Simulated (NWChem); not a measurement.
Molecule: CBr3F; SMILES FC(Br)(Br)Br

Results from NWChem. This build's default masses of Se (78.918 u) and Br (79.917 u) are each other's, which moves their modes by up to 0.6 %. Each level has its own optimisation; frequencies are unscaled.

For level LDA (Slater exchange, VWN5)/def2-SVP:

| Item | Result |
|---|---|
| highest harmonic frequency (cm⁻¹) | 1173 |

Estimate the same quantities for level PBE/def2-SVP.

The highest harmonic frequency (cm⁻¹) is 1110.
